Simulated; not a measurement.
# C3H11InS2Zn: the cost of one run

Computed with an electronic-structure code, Gaussian basis. Level: PBE0-D4, def2-SVP first, then def2-TZVP.

143 further runs of the same task are left out: 143 set aside as unsound or not needed.

## (1) The system as given

The guess: 18 atoms, charge 0, spin multiplicity 1.

Atoms are counted from 1 here; the program's logs count them from 0.

Bond lengths: In1–C2 2.389 Å, In1–C3 2.223 Å, In1–C4 2.245 Å, In1–H5 2.127 Å, In1–S6 2.673 Å, C2–H9 1.095 Å, C2–H10 1.095 Å, C2–H11 1.094 Å, C3–H12 1.088 Å, C3–H13 1.088 Å, C3–H14 1.087 Å, C4–H15 1.088 Å, C4–H16 1.090 Å, C4–H17 1.093 Å, H5–S6 1.562 Å, S6–Zn7 2.233 Å, Zn7–S8 2.257 Å, S8–H18 1.321 Å. Angles: C2–In1–C3 113.4°, C2–In1–C4 108.4°, C2–In1–H5 42.2°, C2–In1–S6 77.9°, C3–In1–C4 135.7°, C3–In1–H5 111.4°, C3–In1–S6 100.3°, C4–In1–H5 109.1°, C4–In1–S6 102.0°, H5–In1–S6 35.7°, In1–C2–H9 100.0°, In1–C2–H10 97.3°, In1–C2–H11 138.3°, H9–C2–H10 107.5°, H9–C2–H11 106.0°, H10–C2–H11 105.1°, In1–C3–H12 107.6°, In1–C3–H13 109.6° and more.

Geometry (Å):

```xyz
18

In   -0.9491   -0.1932   -0.4107
C     0.6532   -1.9534   -0.6093
C    -2.1347    0.1366   -2.2626
C    -1.2033    0.2919    1.7669
H     1.1237   -0.3962   -0.8424
S     1.2807    1.1476   -1.0236
Zn    2.2835    1.5917    0.9218
S     3.8520    2.5777    2.2111
H     0.5751   -2.3959    0.3895
H     0.0807   -2.5860   -1.2952
H     1.6973   -2.0772   -0.9129
H    -1.4397    0.1562   -3.0999
H    -2.6573    1.0884   -2.1959
H    -2.8554   -0.6658   -2.4006
H    -1.9030   -0.3998    2.2318
H    -1.5862    1.3066    1.8758
H    -0.2364    0.2137    2.2702
H     3.4190    2.1573    3.3862
```

Distances that are to change: In1–S6 2.67 Å, C2–H5 1.64 Å, In1–C2 2.39 Å, H5–S6 1.56 Å.

## (2) Relaxing the guess with the reacting distances held

hold/in.yaml

```yaml
crystal:
  periodic: [false, false, false]
  atoms:
    - {symbol: In, position_ang: [-0.949100, -0.193200, -0.410700]}
    - {symbol: C, position_ang: [0.653200, -1.953400, -0.609300]}
    - {symbol: C, position_ang: [-2.134700, 0.136600, -2.262600]}
    - {symbol: C, position_ang: [-1.203300, 0.291900, 1.766900]}
    - {symbol: H, position_ang: [1.123700, -0.396200, -0.842400]}
    - {symbol: S, position_ang: [1.280700, 1.147600, -1.023600]}
    - {symbol: Zn, position_ang: [2.283500, 1.591700, 0.921800]}
    - {symbol: S, position_ang: [3.852000, 2.577700, 2.211100]}
    - {symbol: H, position_ang: [0.575100, -2.395900, 0.389500]}
    - {symbol: H, position_ang: [0.080700, -2.586000, -1.295200]}
    - {symbol: H, position_ang: [1.697300, -2.077200, -0.912900]}
    - {symbol: H, position_ang: [-1.439700, 0.156200, -3.099900]}
    - {symbol: H, position_ang: [-2.657300, 1.088400, -2.195900]}
    - {symbol: H, position_ang: [-2.855400, -0.665800, -2.400600]}
    - {symbol: H, position_ang: [-1.903000, -0.399800, 2.231800]}
    - {symbol: H, position_ang: [-1.586200, 1.306600, 1.875800]}
    - {symbol: H, position_ang: [-0.236400, 0.213700, 2.270200]}
    - {symbol: H, position_ang: [3.419000, 2.157300, 3.386200]}
basis:
  gaussian: {orbitals: def2-SVP}
hamiltonian: {xc: pbe0, dispersion: d4}
relax: {f_tol: 0.04, max_steps: 150, escape_saddle: false, constraints: [{distance: [0, 5]}, {distance: [1, 4]}, {distance: [0, 1]}, {distance: [4, 5]}]}
```

Launch:

```console
dft run in.yaml --threads 4 --pin off --events-out ev --progress --plain --max-ram 66560MiB --backend cuda --devices 0, --max-vram 37GiB
```

**Question.** How long does this run take on 1 × a share of an NVIDIA H100 with 4 threads of AMD EPYC 7R13, shared host?

About 91 s.
